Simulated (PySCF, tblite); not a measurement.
# C3H4O3: Lewis adducts

Wanted: Lewis adducts for C3H4O3 (`O=C(O)[C@@H]1CO1`).

Programs: tblite 0.8.0 and PySCF 2.14.0, with routines of our own; each step states its level. All values are computed. Atoms count from 0.

### Step 1. The system as given

10 atoms, charge 0, multiplicity 1; geometry from: start built from the parent or by distance geometry.

### Step 2. Optimising the geometry with GFN2-xTB

Job settings and geometry (Å):

```
{"job": {"kind": "relax", "xc": "GFN2-xTB", "basis": "xTB"}, "charge": 0, "multiplicity": 1}
O      1.663400    -1.493600     0.382200
C      1.004300    -0.405000     0.112500
O      1.607800     0.609700    -0.602600
C     -0.370900    -0.274300     0.639000
C     -1.361700     0.372400    -0.261900
O     -0.917700     0.954600     0.897700
H      2.530400     0.504900    -0.956500
H     -0.769200    -1.125900     1.247600
H     -0.967400     0.835600    -1.193800
H     -2.401200     0.031000    -0.309300
```

Started as:

```sh
OMP_NUM_THREADS=1 python redox_run.py task.json out
```

One launch serves the whole session: the jobs run in the order shown.

Log:

```text
step      E/eV     max force
  0    -560.78101    6.161
  1    -561.05674    6.049
  2    -561.25370    1.414
  3    -561.30016    0.805
  4    -561.36276    0.930
  5    -561.38243    0.575
  6    -561.39686    0.303
  7    -561.40215    0.271
  8    -561.40659    0.248
  9    -561.40836    0.126
 10    -561.40964    0.078
 11    -561.41034    0.099
 12    -561.41100    0.092
 13    -561.41175    0.104
 14    -561.41271    0.145
 15    -561.41366    0.132
 16    -561.41445    0.091
 17    -561.41502    0.067
 18    -561.41536    0.056
 19    -561.41554    0.045
 20    -561.41564    0.040
 21    -561.41573    0.031
 22    -561.41579    0.028
 23    -561.41583    0.022
 24    -561.41584    0.010
 25    -561.41585    0.007
```

Step by step:

| step | energy from step 0 (eV) | largest force (eV/Å) |
| --- | --- | --- |
| 0 | 0.0000 | 6.1610 |
| 1 | -0.2757 | 6.0491 |
| 2 | -0.4727 | 1.4140 |
| 3 | -0.5191 | 0.8054 |
| 4 | -0.5817 | 0.9299 |
| 5 | -0.6014 | 0.5750 |
| 6 | -0.6158 | 0.3028 |
| 7 | -0.6211 | 0.2709 |
| 8 | -0.6256 | 0.2478 |
| 9 | -0.6273 | 0.1263 |
| 10 | -0.6286 | 0.0782 |
| 11 | -0.6293 | 0.0986 |
| 12 | -0.6300 | 0.0916 |
| 13 | -0.6307 | 0.1045 |
| 14 | -0.6317 | 0.1448 |
| 15 | -0.6327 | 0.1320 |
| 16 | -0.6334 | 0.0908 |
| 17 | -0.6340 | 0.0668 |
| 18 | -0.6343 | 0.0561 |
| 19 | -0.6345 | 0.0447 |
| 20 | -0.6346 | 0.0396 |
| 21 | -0.6347 | 0.0315 |
| 22 | -0.6348 | 0.0281 |
| 23 | -0.6348 | 0.0221 |
| 24 | -0.6348 | 0.0103 |
| 25 | -0.6348 | 0.0068 |

Close pairs (by a distance rule), those that changed most:

| bond | before (Å) | after (Å) | change (Å) |
| --- | --- | --- | --- |
| O0–C1 | 1.301 | 1.201 | -0.100 |
| C1–O2 | 1.380 | 1.332 | -0.049 |
| C3–H7 | 1.120 | 1.087 | -0.033 |
| C4–H8 | 1.113 | 1.084 | -0.029 |
| C3–O5 | 1.370 | 1.396 | +0.026 |
| O2–H6 | 0.994 | 0.970 | -0.023 |
| C1–C3 | 1.478 | 1.499 | +0.021 |
| C4–O5 | 1.371 | 1.388 | +0.017 |

The next job starts from the end point, and lists it.

### Step 3. Harmonic vibrations with GFN2-xTB

Job settings and geometry (Å):

```
{"job": {"kind": "ir", "xc": "GFN2-xTB", "basis": "xTB"}, "charge": 0, "multiplicity": 1}
O      1.714522    -1.432339     0.353163
C      1.051939    -0.457378     0.121728
O      1.496802     0.587685    -0.573308
C     -0.372011    -0.304929     0.565336
C     -1.349650     0.389734    -0.290605
O     -0.842902     0.975057     0.861474
H      2.426681     0.461660    -0.820115
H     -0.708291    -1.105747     1.218581
H     -1.012036     0.818866    -1.226918
H     -2.387290     0.076699    -0.254391
```

Log:

```text
mode    cm-1     km/mol
  1      67.9      5.90
  2     218.8      4.10
  3     256.2      4.44
  4     473.9      4.20
  5     562.6     62.09
  6     606.7    125.44
  7     721.7    103.67
  8     808.4     14.05
  9     977.9     32.25
 10     985.1      4.12
 11    1005.1     41.07
 12    1049.2      5.76
 13    1090.9     10.14
 14    1118.5      9.06
 15    1141.6    165.52
 16    1238.1      6.58
 17    1262.3    160.91
 18    1388.1     21.74
 19    1470.6     20.14
 20    1792.3    500.48
 21    3017.1     10.91
 22    3031.8     19.23
 23    3048.6     20.66
 24    3445.3     45.45
ZPE 184.097  H(298)-E 201.438  G(298)-E 107.393 kJ/mol  S 315.43 J/(mol K)
```

The strongest bands and the atoms that carry them (share of the mass-weighted mode):

| cm⁻¹ | km/mol | atoms |
| --- | --- | --- |
| 563 | 62.1 | O0 24 %, C3 22 %, O2 15 %, H6 14 % |
| 607 | 125.4 | H6 78 % |
| 722 | 103.7 | C1 64 % |
| 1005 | 41.1 | O5 29 %, C4 28 %, C3 20 % |
| 1142 | 165.5 | H6 51 %, O2 27 % |
| 1262 | 160.9 | C1 55 %, H7 19 %, H6 13 % |
| 1792 | 500.5 | C1 62 %, O0 35 % |
| 3445 | 45.5 | H6 94 % |

### Step 4. Geometry optimisation at PBE0-D3(BJ)/def2-SVP

The job, as its differences from that of step 3:

```diff
@@ -1,2 +1,2 @@
-{"job": {"kind": "ir", "xc": "GFN2-xTB", "basis": "xTB"}, "charge": 0, "multiplicity": 1}
+{"job": {"xc": "PBE0", "basis": "def2-SVP", "d3": "d3bj", "grid": 1, "kind": "geom"}, "charge": 0, "multiplicity": 1}
 O      1.714522    -1.432339     0.353163
```

Log:

```text
step   0  E = -341.74332542  max force = 0.010333
step   1  E = -341.74435045  max force = 0.001508
step   2  E = -341.74439806  max force = 0.000565
step   3  E = -341.74442071  max force = 0.000612
step   4  E = -341.74442254  max force = 0.000122
optimisation converged
```

Run time: 42 s. Hardware: 1 thread of Intel Xeon at 2.50GHz, shared host.

Relaxation path:

| step | energy from step 0 (eV) | largest force component (eV/Å) |
| --- | --- | --- |
| 0 | 0.0000 | 0.5313 |
| 1 | -0.0279 | 0.0775 |
| 2 | -0.0292 | 0.0291 |
| 3 | -0.0298 | 0.0315 |
| 4 | -0.0299 | 0.0063 |

Close pairs (by a distance rule), those that changed most:

| bond | before (Å) | after (Å) | change (Å) |
| --- | --- | --- | --- |
| C4–H9 | 1.084 | 1.097 | +0.013 |
| C4–H8 | 1.084 | 1.097 | +0.013 |
| C4–O5 | 1.388 | 1.400 | +0.012 |
| C3–H7 | 1.087 | 1.096 | +0.009 |
| C3–O5 | 1.396 | 1.405 | +0.009 |
| C1–C3 | 1.499 | 1.496 | -0.004 |
| C1–O2 | 1.332 | 1.335 | +0.003 |
| C3–C4 | 1.473 | 1.472 | -0.002 |

The end geometry stands in the next job.

| at the end point | value |
| --- | --- |
| point group (found at 0.08 Å tolerance) | C1 |
| rotational constants (GHz, main isotopes) | 8.036, 2.881, 2.459 |
| dipole moment (D) | 1.75 |

### Step 5. Single point (C₃H₄O₃): M06-2X/ma-def2-SVP

Geometry: PBE0-D3(BJ)/def2-SVP.

Job settings and geometry (Å):

```
{"job": {"kind": "sp", "xc": "M06-2X", "basis": "ma-def2-SVP", "grid": 3}, "charge": 0, "multiplicity": 1}
O      1.641261    -1.492130     0.304596
C      1.039050    -0.464275     0.143843
O      1.557666     0.617873    -0.440024
C     -0.386956    -0.279435     0.555528
C     -1.339135     0.397612    -0.339591
O     -0.840246     1.025871     0.807826
H      2.466385     0.387915    -0.687309
H     -0.740373    -1.066659     1.231431
H     -0.981583     0.797505    -1.296294
H     -2.392726     0.092293    -0.306995
```

Log:

```text
coarse grid: 40968 points
cycle   1  E = -341.7963980825  dE =  1.405e+00  |g| = 9.609e-01  |ddm| = 3.771e+00
cycle   2  E = -341.6273207886  dE =  1.691e-01  |g| = 1.398e+00  |ddm| = 2.684e+00
cycle   3  E = -341.9814581758  dE = -3.541e-01  |g| = 1.416e-01  |ddm| = 1.657e+00
cycle   4  E = -341.9842896840  dE = -2.832e-03  |g| = 7.962e-02  |ddm| = 2.174e-01
cycle   5  E = -341.9854377922  dE = -1.148e-03  |g| = 1.274e-02  |ddm| = 8.568e-02
cycle   6  E = -341.9854686727  dE = -3.088e-05  |g| = 7.184e-03  |ddm| = 2.026e-02
cycle   7  E = -341.9854789652  dE = -1.029e-05  |g| = 1.495e-03  |ddm| = 9.559e-03
cycle   8  E = -341.9854796693  dE = -7.042e-07  |g| = 5.806e-04  |ddm| = 4.205e-03
final grid: 123832 points
cycle   9  E = -341.9853965434  dE = -2.058e-06  |g| = 1.162e-03  |ddm| = 1.384e-02
cycle  10  E = -341.9853964823  dE =  6.114e-08  |g| = 1.425e-03  |ddm| = 3.060e-03
cycle  11  E = -341.9853968663  dE = -3.841e-07  |g| = 2.143e-04  |ddm| = 1.510e-03
cycle  12  E = -341.9853968758  dE = -9.444e-09  |g| = 8.650e-05  |ddm| = 3.412e-04
converged SCF energy = -341.9853968758
```

Wall time 21 s (1 thread of Intel Xeon at 2.50GHz, shared host).

### Step 6. Relaxing the molecule with GFN2-xTB

This step treats C3H5O3−, `[O-][C@@H](O)[C@@H]1CO1`.

Job settings and geometry (Å):

```
{"job": {"kind": "relax", "xc": "GFN2-xTB", "basis": "xTB"}, "charge": -1, "multiplicity": 1}
O      1.657500    -1.498200     0.299300
C      1.028300    -0.455600     0.120800
O      1.575100     0.610300    -0.436800
C     -0.389400    -0.264800     0.534900
C     -1.342400     0.393800    -0.328300
O     -0.851200     1.024100     0.799000
H      2.466800     0.393700    -0.698300
H     -0.728900    -1.057600     1.236500
H     -0.972600     0.790700    -1.297500
H     -2.402100     0.089600    -0.301700
H      1.339800    -0.118100     1.136100
```

Log:

```text
step      E/eV     max force
  0    -577.19265    9.504
  1    -579.05865    4.837
  2    -579.67480    2.427
  3    -579.96292    1.354
  4    -580.06350    1.116
  5    -580.14721    0.560
  6    -580.17286    0.446
  7    -580.18499    0.356
  8    -580.20511    0.431
  9    -580.22325    0.358
 10    -580.23654    0.276
 11    -580.24484    0.247
 12    -580.25244    0.235
 13    -580.26029    0.250
 14    -580.26812    0.254
 15    -580.27544    0.224
 16    -580.28272    0.213
 17    -580.29075    0.269
 18    -580.29782    0.195
 19    -580.30146    0.126
 20    -580.30350    0.120
 21    -580.30577    0.145
 22    -580.30853    0.192
 23    -580.31145    0.185
 24    -580.31418    0.154
 25    -580.31695    0.164
 26    -580.31955    0.276
 27    -580.32333    0.179
 28    -580.32686    0.135
 29    -580.32926    0.123
 30    -580.33116    0.196
 31    -580.33489    0.219
 32    -580.33873    0.265
 33    -580.34337    0.181
 34    -580.34473    0.214
 35    -580.34633    0.138
 36    -580.34759    0.113
 37    -580.34895    0.098
 38    -580.34969    0.101
 39    -580.35044    0.085
 40    -580.35111    0.083
 41    -580.35175    0.075
 42    -580.35216    0.075
 43    -580.35237    0.054
 44    -580.35254    0.051
 45    -580.35267    0.038
 46    -580.35286    0.025
 47    -580.35296    0.023
 48    -580.35311    0.029
 49    -580.35320    0.025
 50    -580.35330    0.027
 51    -580.35337    0.032
 52    -580.35344    0.037
 53    -580.35353    0.042
 54    -580.35364    0.048
 55    -580.35384    0.047
 56    -580.35418    0.069
 57    -580.35467    0.077
 58    -580.35525    0.064
 59    -580.35587    0.069
 60    -580.35640    0.067
 61    -580.35697    0.064
 62    -580.35777    0.071
 63    -580.35868    0.081
 64    -580.35948    0.082
 65    -580.35990    0.066
 66    -580.35973    0.089
 67    -580.36031    0.045
 68    -580.36045    0.056
 69    -580.36077    0.072
 70    -580.36142    0.078
 71    -580.36210    0.095
 72    -580.36314    0.090
 73    -580.36407    0.158
 74    -580.36421    0.145
 75    -580.35858    0.510
 76    -580.36526    0.223
 77    -580.36553    0.241
 78    -580.36671    0.147
 79    -580.36714    0.082
 80    -580.36754    0.063
 81    -580.36830    0.077
 82    -580.36846    0.196
 83    -580.36918    0.053
 84    -580.36960    0.062
 85    -580.37031    0.185
 86    -580.37111    0.075
 87    -580.37206    0.065
 88    -580.36476    0.642
 89    -580.37340    0.066
 90    -580.37414    0.052
 91    -580.36040    0.937
 92    -580.37514    0.047
 93    -580.37576    0.059
 94    -580.37445    0.398
 95    -580.37688    0.071
 96    -580.37731    0.086
 97    -580.37772    0.194
 98    -580.37820    0.096
 99    -580.37864    0.075
100    -580.37954    0.048
101    -580.37973    0.030
102    -580.37977    0.043
103    -580.37980    0.015
104    -580.37983    0.011
105    -580.37988    0.019
106    -580.37990    0.021
107    -580.37992    0.018
108    -580.37993    0.011
109    -580.37994    0.005
```

Relaxation path: (not every step is listed)

| step | energy from step 0 (eV) | largest force (eV/Å) |
| --- | --- | --- |
| 0 | 0.0000 | 9.5040 |
| 1 | -1.8660 | 4.8366 |
| 2 | -2.4822 | 2.4270 |
| 3 | -2.7703 | 1.3542 |
| 4 | -2.8709 | 1.1165 |
| 5 | -2.9546 | 0.5600 |
| 6 | -2.9802 | 0.4459 |
| 7 | -2.9923 | 0.3559 |
| 8 | -3.0125 | 0.4314 |
| 17 | -3.0981 | 0.2685 |
| 26 | -3.1269 | 0.2758 |
| 35 | -3.1537 | 0.1376 |
| 44 | -3.1599 | 0.0514 |
| 53 | -3.1609 | 0.0423 |
| 62 | -3.1651 | 0.0707 |
| 71 | -3.1695 | 0.0954 |
| 80 | -3.1749 | 0.0633 |
| 89 | -3.1807 | 0.0656 |
| 98 | -3.1856 | 0.0961 |
| 104 | -3.1872 | 0.0112 |
| 105 | -3.1872 | 0.0188 |
| 106 | -3.1873 | 0.0209 |
| 107 | -3.1873 | 0.0182 |
| 108 | -3.1873 | 0.0114 |
| 109 | -3.1873 | 0.0054 |

Distances of close pairs at the start and the end, largest changes first:

| bond | before (Å) | after (Å) | change (Å) |
| --- | --- | --- | --- |
| C1–O2 | 1.321 | 1.510 | +0.189 |
| C1–C3 | 1.489 | 1.561 | +0.072 |
| O0–C1 | 1.231 | 1.274 | +0.043 |
| C4–H8 | 1.111 | 1.084 | -0.027 |
| C3–H7 | 1.112 | 1.091 | -0.021 |
| C1–H10 | 1.114 | 1.135 | +0.021 |
| C3–C4 | 1.445 | 1.461 | +0.017 |
| C4–O5 | 1.382 | 1.398 | +0.016 |

The final coordinates are the input of the step that follows.

### Step 7. Harmonic vibrations with GFN2-xTB

Job settings and geometry (Å):

```
{"job": {"kind": "ir", "xc": "GFN2-xTB", "basis": "xTB"}, "charge": -1, "multiplicity": 1}
O      1.814477    -1.208353     0.945533
C      1.169059    -0.201350     0.506216
O      1.540464     0.151929    -0.914070
C     -0.377479    -0.400644     0.425515
C     -1.265087     0.599491    -0.164098
O     -1.248891     0.375364     1.215508
H      2.112260    -0.583321    -1.161010
H     -0.670532    -1.447989     0.343130
H     -0.840774     1.540418    -0.494794
H     -2.174517     0.294093    -0.678951
H      1.321923     0.788101     1.041089
```

Log:

```text
mode    cm-1     km/mol
  1      50.0      0.92
  2     195.9      3.25
  3     230.1     75.15
  4     305.5     40.63
  5     401.5     19.08
  6     465.5      5.68
  7     533.2      8.88
  8     753.9    334.58
  9     830.5     65.41
 10     956.9     37.50
 11     996.5     45.63
 12    1024.7     35.50
 13    1062.6      6.20
 14    1076.5      0.65
 15    1103.9      7.62
 16    1135.3     11.85
 17    1231.2     59.50
 18    1260.5     61.62
 19    1309.1     20.37
 20    1380.7    247.22
 21    1418.0    266.16
 22    1481.8     36.81
 23    2415.0    408.61
 24    2947.3     53.67
 25    2962.1    154.11
 26    3031.8     54.41
 27    3560.8      6.81
ZPE 204.087  H(298)-E 223.267  G(298)-E 125.580 kJ/mol  S 327.65 J/(mol K)
```

The strongest bands and the atoms that carry them (share of the mass-weighted mode):

| cm⁻¹ | km/mol | atoms |
| --- | --- | --- |
| 230 | 75.2 | H6 88 % |
| 754 | 334.6 | C1 65 %, O2 20 % |
| 830 | 65.4 | C1 35 %, H9 28 %, H8 14 % |
| 1260 | 61.6 | H10 67 %, H7 15 % |
| 1381 | 247.2 | C3 23 %, C1 20 %, O0 15 %, H9 13 % |
| 1418 | 266.2 | C1 34 %, H10 11 %, H9 11 %, O0 10 % |
| 2415 | 408.6 | H10 95 % |
| 2962 | 154.1 | H9 68 %, H7 25 % |

### Step 8. Geometry optimisation at PBE0-D3(BJ)/def2-SVP

This step treats C3H5O3−, `[O-][C@@H](O)[C@@H]1CO1`.

The job, as its differences from that of step 7:

```diff
@@ -1,2 +1,2 @@
-{"job": {"kind": "ir", "xc": "GFN2-xTB", "basis": "xTB"}, "charge": -1, "multiplicity": 1}
+{"job": {"xc": "PBE0", "basis": "def2-SVP", "d3": "d3bj", "grid": 1, "kind": "geom"}, "charge": -1, "multiplicity": 1}
 O      1.814477    -1.208353     0.945533
```

Log:

```text
step   0  E = -342.31669432  max force = 0.018195
step   1  E = -342.31977018  max force = 0.003506
step   2  E = -342.31996172  max force = 0.001827
step   3  E = -342.32031120  max force = 0.004242
step   4  E = -342.32084515  max force = 0.006515
step   5  E = -342.32098816  max force = 0.003387
step   6  E = -342.32104151  max force = 0.000756
step   7  E = -342.32104622  max force = 0.000578
step   8  E = -342.32104766  max force = 0.000253
optimisation converged
```

It took 82 s on 1 thread of Intel Xeon at 2.50GHz, shared host.

Step by step:

| step | energy from step 0 (eV) | largest force component (eV/Å) |
| --- | --- | --- |
| 0 | 0.0000 | 0.9356 |
| 1 | -0.0837 | 0.1803 |
| 2 | -0.0889 | 0.0939 |
| 3 | -0.0984 | 0.2181 |
| 4 | -0.1129 | 0.3350 |
| 5 | -0.1168 | 0.1742 |
| 6 | -0.1183 | 0.0389 |
| 7 | -0.1184 | 0.0297 |
| 8 | -0.1185 | 0.0130 |

Distances of close pairs at the start and the end, largest changes first:

| bond | before (Å) | after (Å) | change (Å) |
| --- | --- | --- | --- |
| C1–C3 | 1.561 | 1.537 | -0.024 |
| C1–O2 | 1.510 | 1.489 | -0.021 |
| C3–O5 | 1.409 | 1.428 | +0.019 |
| C4–H8 | 1.084 | 1.101 | +0.017 |
| C1–H10 | 1.135 | 1.151 | +0.016 |
| C4–H9 | 1.089 | 1.102 | +0.014 |
| C4–O5 | 1.398 | 1.410 | +0.013 |
| C3–H7 | 1.091 | 1.103 | +0.012 |

The next job starts from the end point, and lists it.

| at the end point | value |
| --- | --- |
| point group (found at 0.08 Å tolerance) | C1 |
| rotational constants (GHz, main isotopes) | 7.254, 2.722, 2.143 |

### Step 9. Single point (C₃H₅O₃−): M06-2X/ma-def2-SVP

Geometry: PBE0-D3(BJ)/def2-SVP.

Job settings and geometry (Å):

```
{"job": {"kind": "sp", "xc": "M06-2X", "basis": "ma-def2-SVP", "grid": 3}, "charge": -1, "multiplicity": 1}
O      1.722164    -1.016295     1.215356
C      1.139063    -0.146832     0.470304
O      1.679947    -0.150816    -0.917367
C     -0.364827    -0.382576     0.256827
C     -1.301263     0.667090    -0.132688
O     -1.280053     0.187284     1.193372
H      2.283131    -0.894659    -0.782016
H     -0.590026    -1.425680    -0.021716
H     -0.912899     1.687133    -0.277511
H     -2.204258     0.432185    -0.719561
H      1.208704     0.958189     0.784842
```

Log:

```text
coarse grid: 43440 points
cycle   1  E = -342.3599041495  dE =  1.067e+00  |g| = 1.038e+00  |ddm| = 3.827e+00
cycle   2  E = -342.0991502025  dE =  2.608e-01  |g| = 1.557e+00  |ddm| = 2.657e+01
cycle   3  E = -342.5789831186  dE = -4.798e-01  |g| = 1.796e-01  |ddm| = 2.408e+01
cycle   4  E = -342.5838415869  dE = -4.858e-03  |g| = 9.123e-02  |ddm| = 4.453e-01
cycle   5  E = -342.5854212523  dE = -1.580e-03  |g| = 1.113e-02  |ddm| = 4.494e-01
cycle   6  E = -342.5854488934  dE = -2.764e-05  |g| = 3.165e-03  |ddm| = 8.076e-02
cycle   7  E = -342.5854514416  dE = -2.548e-06  |g| = 9.460e-04  |ddm| = 1.821e-02
final grid: 133640 points
cycle   8  E = -342.5852412636  dE = -3.377e-06  |g| = 1.045e-03  |ddm| = 1.824e-02
cycle   9  E = -342.5852413955  dE = -1.320e-07  |g| = 8.718e-04  |ddm| = 3.776e-03
cycle  10  E = -342.5852415700  dE = -1.744e-07  |g| = 1.089e-04  |ddm| = 1.979e-03
cycle  11  E = -342.5852415722  dE = -2.202e-09  |g| = 9.568e-05  |ddm| = 6.612e-04
converged SCF energy = -342.5852415722
```

Wall time 22 s (1 thread of Intel Xeon at 2.50GHz, shared host).

### Step 10. Single point (C₃H₅O₃−): M06-2X/ma-def2-SVP in tetrahydrofuran

Geometry: PBE0-D3(BJ)/def2-SVP.

The job, as its differences from that of step 9:

```diff
@@ -1,2 +1,2 @@
-{"job": {"kind": "sp", "xc": "M06-2X", "basis": "ma-def2-SVP", "grid": 3}, "charge": -1, "multiplicity": 1}
+{"job": {"kind": "sp", "xc": "M06-2X", "basis": "ma-def2-SVP", "grid": 3, "solvent": "tetrahydrofuran"}, "charge": -1, "multiplicity": 1}
 O      1.722164    -1.016295     1.215356
```

Log:

```text
final grid: 133640 points
cycle   1  E = -342.6761924718  dE = -2.686e-03  |g| = 4.168e-02  |ddm| = 1.406e+00
cycle   2  E = -342.6761917212  dE =  7.506e-07  |g| = 4.844e-02  |ddm| = 1.538e-01
cycle   3  E = -342.6766590235  dE = -4.673e-04  |g| = 6.101e-03  |ddm| = 9.318e-02
cycle   4  E = -342.6766683037  dE = -9.280e-06  |g| = 3.204e-03  |ddm| = 2.932e-02
cycle   5  E = -342.6766713683  dE = -3.065e-06  |g| = 5.237e-04  |ddm| = 1.642e-02
cycle   6  E = -342.6766714454  dE = -7.713e-08  |g| = 2.429e-04  |ddm| = 2.426e-03
cycle   7  E = -342.6766714590  dE = -1.360e-08  |g| = 5.457e-05  |ddm| = 4.595e-04
cycle   8  E = -342.6766714602  dE = -1.151e-09  |g| = 1.980e-05  |ddm| = 2.895e-04
converged SCF energy = -342.6766714602
```

It took 27 s on 1 thread of Intel Xeon at 2.50GHz, shared host; peak memory 0.61 GiB.

### Step 11. Single point (C3H4O3): M06-2X/ma-def2-SVP in tetrahydrofuran

Geometry: PBE0-D3(BJ)/def2-SVP.

Job settings and geometry (Å):

```
{"job": {"kind": "sp", "xc": "M06-2X", "basis": "ma-def2-SVP", "grid": 3, "solvent": "tetrahydrofuran"}, "charge": 0, "multiplicity": 1}
O      1.641261    -1.492130     0.304596
C      1.039050    -0.464275     0.143843
O      1.557666     0.617873    -0.440024
C     -0.386956    -0.279435     0.555528
C     -1.339135     0.397612    -0.339591
O     -0.840246     1.025871     0.807826
H      2.466385     0.387915    -0.687309
H     -0.740373    -1.066659     1.231431
H     -0.981583     0.797505    -1.296294
H     -2.392726     0.092293    -0.306995
```

Log:

```text
final grid: 123832 points
cycle   1  E = -341.9977226776  dE = -1.003e-03  |g| = 3.125e-02  |ddm| = 3.122e-01
cycle   2  E = -341.9976332497  dE =  8.943e-05  |g| = 3.989e-02  |ddm| = 6.884e-02
cycle   3  E = -341.9979223145  dE = -2.891e-04  |g| = 3.762e-03  |ddm| = 3.663e-02
cycle   4  E = -341.9979250985  dE = -2.784e-06  |g| = 1.931e-03  |ddm| = 6.589e-03
cycle   5  E = -341.9979259375  dE = -8.390e-07  |g| = 6.832e-04  |ddm| = 2.781e-03
cycle   6  E = -341.9979260387  dE = -1.012e-07  |g| = 1.700e-04  |ddm| = 1.129e-03
cycle   7  E = -341.9979260462  dE = -7.535e-09  |g| = 5.446e-05  |ddm| = 2.476e-04
converged SCF energy = -341.9979260462
```

It took 22 s on 1 thread of Intel Xeon at 2.50GHz, shared host; peak memory 0.59 GiB.

### Step 12. Single point (H−): M06-2X/aug-cc-pVQZ in tetrahydrofuran

Geometry: atom.

Job settings and geometry (Å):

```
{"job": {"kind": "sp", "xc": "M06-2X", "basis": "aug-cc-pVQZ", "grid": 3, "solvent": "tetrahydrofuran"}, "charge": -1, "multiplicity": 1}
H      0.000000     0.000000     0.000000
```

Log:

```text
final grid: 9808 points
cycle   1  E = -0.6314729769  dE = -2.067e-02  |g| = 5.405e-02  |ddm| = 6.787e-01
cycle   2  E = -0.6328307326  dE = -1.358e-03  |g| = 9.750e-03  |ddm| = 2.705e-01
cycle   3  E = -0.6329350182  dE = -1.043e-04  |g| = 3.647e-03  |ddm| = 5.914e-02
cycle   4  E = -0.6329437402  dE = -8.722e-06  |g| = 6.321e-04  |ddm| = 1.640e-02
cycle   5  E = -0.6329442542  dE = -5.140e-07  |g| = 1.974e-05  |ddm| = 6.029e-03
cycle   6  E = -0.6329442546  dE = -3.536e-10  |g| = 6.692e-06  |ddm| = 1.633e-04
converged SCF energy = -0.6329442546
```

Wall time 0.39 s (1 thread of Intel Xeon at 2.50GHz, shared host).

[end of part 1 of 2]
